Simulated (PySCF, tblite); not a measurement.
**C₆H₁₀SeSi: geometry, infrared bands and NMR shifts**

What infrared bands and NMR shifts should C₆H₁₀SeSi (`CCC1=C[SiH2]C=C[Se]1`) show?

The runs use tblite 0.8.0 and PySCF 2.14.0, with density-fitted response routines of our own; the level of theory stands in each step. All values are computed, except where a source is named. Atoms are numbered from 0 throughout.

### 1 The starting structure

18 atoms, charge 0, multiplicity 1; geometry from: force field or distance geometry start.

Bonds of the start (Å): C0–C1 1.52, C1–C2 1.52, C2–C3 1.33, C3–Si4 1.85, Si4–C5 1.85, C5–C6 1.34, C6–Se7 1.93, Se7–C2 1.94, C0–H8 1.11, C0–H9 1.12, C0–H10 1.11, C1–H11 1.12, C1–H12 1.09, C3–H13 1.09, Si4–H14 1.47, Si4–H15 1.47, C5–H16 1.09, C6–H17 1.08.

### 2 Relaxing the molecule with GFN2-xTB

What the job is given:

```
{"job": {"kind": "relax", "xc": "GFN2-xTB", "basis": "xTB"}, "charge": 0, "multiplicity": 1}
C     -2.350000     0.867200     0.252400
C     -1.948800    -0.534800    -0.169200
C     -0.436700    -0.692200    -0.150100
C      0.230200    -0.737300     1.001300
Si     2.076700    -0.676600     1.038100
C      2.439500     0.563100    -0.292700
C      1.730400     0.577600    -1.426900
Se     0.483900    -0.835400    -1.852800
H     -1.901600     1.616200    -0.430300
H     -3.468100     0.960800     0.206100
H     -2.037900     1.081100     1.292600
H     -2.405200    -1.286800     0.529500
H     -2.338000    -0.737000    -1.170700
H     -0.290400    -0.687900     1.955500
H      2.593500    -0.244100     2.341700
H      2.614500    -1.982000     0.643900
H      3.145300     1.369800    -0.079200
H      1.853800     1.384700    -2.127400
```

On the command line:

```console
OMP_NUM_THREADS=1 python probes_run.py task.json out
```

One launch serves the whole session: the jobs run in the order shown.

What it wrote:

```text
step      E/eV     max force
  0    -619.64477    1.008
  1    -619.72601    0.785
  2    -619.76645    0.663
  3    -619.79604    0.522
  4    -619.82168    0.393
  5    -619.83690    0.330
  6    -619.85138    0.268
  7    -619.85820    0.218
  8    -619.86409    0.194
  9    -619.87013    0.206
 10    -619.87609    0.192
 11    -619.88123    0.215
 12    -619.88605    0.168
 13    -619.89108    0.219
 14    -619.89523    0.150
 15    -619.89789    0.134
 16    -619.90009    0.125
 17    -619.90275    0.173
 18    -619.90582    0.185
 19    -619.90893    0.143
 20    -619.91205    0.197
 21    -619.91571    0.195
 22    -619.92046    0.222
 23    -619.92535    0.183
 24    -619.92876    0.134
 25    -619.93107    0.155
 26    -619.93340    0.129
 27    -619.93609    0.148
 28    -619.93905    0.138
 29    -619.94204    0.129
 30    -619.94510    0.138
 31    -619.94853    0.152
 32    -619.95229    0.151
 33    -619.95594    0.134
 34    -619.95923    0.142
 35    -619.96193    0.113
 36    -619.96396    0.105
 37    -619.96540    0.131
 38    -619.96693    0.129
 39    -619.96863    0.112
 40    -619.97185    0.107
 41    -619.97300    0.092
 42    -619.97476    0.074
 43    -619.97571    0.075
 44    -619.97672    0.076
 45    -619.97744    0.056
 46    -619.97800    0.056
 47    -619.97845    0.052
 48    -619.97891    0.053
 49    -619.97933    0.053
 50    -619.97970    0.044
 51    -619.98004    0.049
 52    -619.98038    0.040
 53    -619.98072    0.045
 54    -619.98103    0.040
 55    -619.98133    0.042
 56    -619.98160    0.034
 57    -619.98187    0.040
 58    -619.98204    0.030
 59    -619.98215    0.028
 60    -619.98225    0.022
 61    -619.98239    0.030
 62    -619.98256    0.035
 63    -619.98274    0.026
 64    -619.98287    0.023
 65    -619.98296    0.021
 66    -619.98305    0.021
 67    -619.98318    0.025
 68    -619.98336    0.028
 69    -619.98354    0.035
 70    -619.98368    0.036
 71    -619.98379    0.035
 72    -619.98390    0.030
 73    -619.98402    0.023
 74    -619.98411    0.021
 75    -619.98416    0.015
 76    -619.98419    0.014
 77    -619.98423    0.010
 78    -619.98425    0.009
```

The steps of the relaxation: (not every step is listed)

```csv
step,energy from step 0 (eV),largest force (eV/Å)
0,0.0000,1.0078
1,-0.0812,0.7853
2,-0.1217,0.6628
3,-0.1513,0.5217
4,-0.1769,0.3931
5,-0.1921,0.3300
6,-0.2066,0.2683
7,-0.2134,0.2183
8,-0.2193,0.1941
14,-0.2505,0.1504
20,-0.2673,0.1970
26,-0.2886,0.1294
32,-0.3075,0.1512
38,-0.3222,0.1285
44,-0.3320,0.0762
50,-0.3349,0.0436
56,-0.3368,0.0343
62,-0.3378,0.0351
68,-0.3386,0.0278
73,-0.3392,0.0235
74,-0.3393,0.0209
75,-0.3394,0.0152
76,-0.3394,0.0136
77,-0.3395,0.0105
78,-0.3395,0.0085
```

Distances of close pairs at the start and the end, largest changes first:

```csv
bond,before (Å),after (Å),change (Å)
C6–Se7,1.932,1.889,-0.043
C0–H9,1.123,1.087,-0.036
C1–H11,1.123,1.092,-0.031
C3–Si4,1.848,1.872,+0.024
C2–Se7,1.941,1.920,-0.021
C0–H10,1.107,1.088,-0.019
Si4–C5,1.855,1.873,+0.019
C0–H8,1.108,1.089,-0.019
```

The final coordinates are the input of the step that follows.

### 3 Vibrational analysis with GFN2-xTB

What the job is given:

```
{"job": {"kind": "ir", "xc": "GFN2-xTB", "basis": "xTB"}, "charge": 0, "multiplicity": 1}
C     -2.619684     0.828491     0.171294
C     -2.003197    -0.553382    -0.042628
C     -0.501540    -0.473502    -0.061240
C      0.272885    -0.774304     0.979150
Si     2.141288    -0.690090     1.048051
C      2.668071     0.437068    -0.352561
C      1.912159     0.735272    -1.403795
Se     0.144921     0.166896    -1.752022
H     -2.307337     1.504711    -0.623719
H     -3.705150     0.763641     0.164582
H     -2.297743     1.244032     1.123817
H     -2.320886    -1.226266     0.756956
H     -2.359027    -0.959166    -0.995646
H     -0.240489    -1.098370     1.878015
H      2.568997    -0.125634     2.335315
H      2.725479    -2.029262     0.862692
H      3.653979     0.883376    -0.315422
H      2.258517     1.372807    -2.211156
```

What it wrote:

```text
mode    cm-1     km/mol
  1      28.3      0.68
  2      54.2      0.09
  3     123.2      0.14
  4     192.1      0.31
  5     219.5      0.46
  6     233.9      0.70
  7     289.0      0.96
  8     299.5      0.18
  9     378.1      1.37
 10     466.5     13.63
 11     476.4     28.07
 12     511.0     57.16
 13     534.8      9.41
 14     553.9      2.05
 15     582.2     49.93
 16     649.2     92.84
 17     677.3     69.70
 18     747.1      5.75
 19     781.7    233.74
 20     791.8    135.93
 21     808.4     48.98
 22     858.1     85.42
 23     897.3      1.08
 24     946.6     31.50
 25    1070.6      4.73
 26    1076.4      6.46
 27    1099.9     22.64
 28    1151.1      5.43
 29    1219.7      3.10
 30    1258.1     17.87
 31    1277.6     14.24
 32    1308.4      0.17
 33    1406.5      3.50
 34    1470.6      2.00
 35    1492.9      4.06
 36    1496.4      2.45
 37    1589.0     52.05
 38    1630.7    161.17
 39    2173.2    364.49
 40    2207.5    354.38
 41    2935.3     23.78
 42    2971.7     25.21
 43    2989.3     27.32
 44    3008.2     37.06
 45    3014.3     54.57
 46    3029.4     53.43
 47    3033.6     31.44
 48    3036.0     30.55
```

Which atoms move in the most intense modes:

```csv
cm⁻¹,km/mol,atoms
649,92.8,"H15 42 %, H14 42 %"
677,69.7,"H16 39 %, H17 31 %, C6 10 %"
782,233.7,"H15 35 %, H14 32 %, H13 21 %"
792,135.9,"H13 54 %, H14 15 %, C3 12 %, H15 12 %"
858,85.4,"C3 21 %, Si4 18 %, H13 10 %"
1631,161.2,"C2 46 %, C3 40 %"
2173,364.5,H15 93 %
2208,354.4,H14 93 %
```

### 4 NMR shieldings: PBE0/pcSseg-1

Same as in step 3 but for these lines:

```diff
@@ -1,2 +1,2 @@
-{"job": {"kind": "ir", "xc": "GFN2-xTB", "basis": "xTB"}, "charge": 0, "multiplicity": 1}
+{"job": {"kind": "nmr", "xc": "PBE0", "basis": "pcSseg-1"}, "charge": 0, "multiplicity": 1}
 C     -2.619684     0.828491     0.171294
```

With the program's defaults for keys left out, this is: GIAO PBE0/pcSseg-1 NMR shielding, non-relativistic, gas phase.

What it wrote:

```text
coarse grid: 69544 points
cycle   1  E = -2924.6144577443  dE = -6.848e-02  |g| = 8.077e-01  |ddm| = 4.138e+00
cycle   2  E = -2924.5717838188  dE =  4.267e-02  |g| = 7.440e-01  |ddm| = 9.899e-01
cycle   3  E = -2924.6641176273  dE = -9.233e-02  |g| = 2.380e-01  |ddm| = 8.532e-01
cycle   4  E = -2924.6790236941  dE = -1.491e-02  |g| = 7.456e-02  |ddm| = 3.328e-01
cycle   5  E = -2924.6804843523  dE = -1.461e-03  |g| = 1.689e-02  |ddm| = 8.141e-02
cycle   6  E = -2924.6805595062  dE = -7.515e-05  |g| = 4.727e-03  |ddm| = 2.279e-02
cycle   7  E = -2924.6805648757  dE = -5.370e-06  |g| = 1.701e-03  |ddm| = 5.744e-03
final grid: 145968 points
cycle   8  E = -2924.6806284287  dE =  9.913e-07  |g| = 2.655e-03  |ddm| = 4.365e-03
cycle   9  E = -2924.6806246497  dE =  3.779e-06  |g| = 4.659e-03  |ddm| = 6.173e-03
cycle  10  E = -2924.6806301422  dE = -5.492e-06  |g| = 4.341e-04  |ddm| = 4.058e-03
cycle  11  E = -2924.6806301879  dE = -4.575e-08  |g| = 4.148e-05  |ddm| = 3.854e-04
cycle  12  E = -2924.6806301882  dE = -2.874e-10  |g| = 1.252e-05  |ddm| = 5.065e-05
converged SCF energy = -2924.6806301882

GIAO shielding tensors (ppm)
atom      isotropic    diamagn.    paramagn.     s11        s22        s33       span
  0 C      167.036     246.683     -79.647    153.814    161.802    185.491     31.677
  1 C      145.911     247.053    -101.143    127.578    137.406    172.747     45.170
  2 C       12.110     260.018    -247.908   -101.463     10.477    127.316    228.780
  3 C       69.104     257.173    -188.069    -28.213     65.910    169.616    197.829
  4 Si     423.563     880.902    -457.340    405.732    423.948    441.008     35.276
  5 C       63.605     259.041    -195.435    -47.052     47.385    190.483    237.535
  6 C       32.347     254.957    -222.610    -82.140     38.341    140.841    222.981
  7 Se    1403.336    2999.637   -1596.301    809.618   1634.841   1765.548    955.931
  8 H       30.032      30.145      -0.113     24.577     31.753     33.767      9.190
  9 H       30.554      27.513       3.041     26.348     27.108     38.206     11.858
 10 H       30.653      30.068       0.585     26.715     29.231     36.014      9.300
 11 H       29.263      31.023      -1.759     25.023     28.289     34.478      9.455
 12 H       29.475      30.782      -1.307     25.339     29.203     33.883      8.544
 13 H       25.569      32.792      -7.224     22.447     25.294     28.966      6.518
 14 H       26.743      28.697      -1.953     23.424     24.809     31.997      8.573
 15 H       26.901      28.240      -1.339     23.669     24.215     32.819      9.150
 16 H       25.333      27.672      -2.339     22.894     24.838     28.268      5.374
 17 H       24.168      29.833      -5.665     20.689     23.928     27.888      7.198
```

Wall time 83 s (1 thread of Intel Xeon at 2.70GHz, shared host); peak memory 0.9 GiB.

Shifts follow as δ = σ(reference) − σ, with reference shieldings (ppm) from runs at the same level and on the same kind of geometry: 1H TMS 31.72, 13C TMS 186.9, 29Si TMS 349.2, 77Se Me2Se 1758. The references are single molecules in the gas phase. Atoms listed in one row are averaged.

```csv
atoms,environment,σ (ppm),δ (ppm)
C2,fully substituted alkene carbon,12.1,174.8
C6,alkene CH,32.3,154.6
C5,alkene CH,63.6,123.3
C3,alkene CH,69.1,117.8
C1,allylic sp3 CH2,145.9,41.0
C0,methyl carbon,167.0,19.9
H17,hydrogen on an alkene CH,24.17,7.55
H16,hydrogen on an alkene CH,25.33,6.38
H13,hydrogen on an alkene CH,25.57,6.15
"H14, H15","hydrogen on a silicon bonded to 2 C, in a 6-membered ring",26.82,4.89
"H11, H12",hydrogen on an allylic sp3 CH2,29.37,2.35
"H8, H9, H10",hydrogen on a methyl carbon,30.41,1.30
Si4,"silicon bonded to 2 C, 2 H, in a 6-membered ring",423.6,-74.4
Se7,"selenium bonded to 2 C, in a 6-membered ring",1403,355
```

Charges from the same density, by scheme (e):

```csv
atoms,Mulliken,IAO,Hirshfeld,ESP fit
C0,-0.26,-0.41,-0.12,-0.07
C1,-0.15,-0.26,-0.07,-0.02
C2,-0.35,-0.09,-0.01,-0.08
C3,-0.31,-0.47,-0.17,-0.34
Si4,0.78,0.77,0.32,0.55
C5,-0.39,-0.45,-0.16,-0.31
C6,-0.21,-0.27,-0.07,-0.19
Se7,0.08,0.24,0.10,-0.03
```

Mayer bond orders: C0–C1 1.03, C1–C2 1.02, C2–C3 1.84, C3–Si4 0.90, Si4–C5 0.89, C5–C6 1.85, C6–Se7 1.08, Se7–C2 1.03.

Ring of atoms C2, C3, Si4, C5, C6, Se7: NICS(0) -1.5, NICS(1) -1.6, NICS(1)zz 2.7 ppm (means of both faces).

### 5 Outcome

| quantity | value |
| --- | --- |
| strongest single infrared mode (GFN2-xTB) | 2173 cm⁻¹, 364 km/mol |
| zero-point energy (GFN2-xTB) | 84.4 kcal/mol |
| 13C shifts against TMS (PBE0/pcSseg-1) | 174.8, 154.6, 123.3, 117.8, 41.0, 19.9 ppm |
| 1H shifts against TMS (PBE0/pcSseg-1, means over atoms taken as alike) | 7.55, 6.38, 6.15, 4.89, 2.35, 1.30 ppm |
| 29Si shifts against TMS (PBE0/pcSseg-1) | -74.4 ppm |
| 77Se shifts against Me2Se (PBE0/pcSseg-1) | 355 ppm |

The optimisation took 78 steps and gained 0.339 eV; among the close pairs (by a distance rule), C6–Se7 changed most, from 1.932 to 1.889 Å. All 48 modes are real, so the xTB geometry is a minimum. The strongest single mode, at 2173 cm⁻¹, moves mainly H15. GFN2-xTB is a fitted tight-binding method: band positions and strengths are rough. Its intensities can rank the bands wrongly. At PBE0/pcSseg-1: Shielding is most anisotropic at Se7 (span 956 ppm, paramagnetic term -1596 ppm). Spin-orbit coupling is left out, which matters for shieldings and couplings at and beside the heavy atoms.
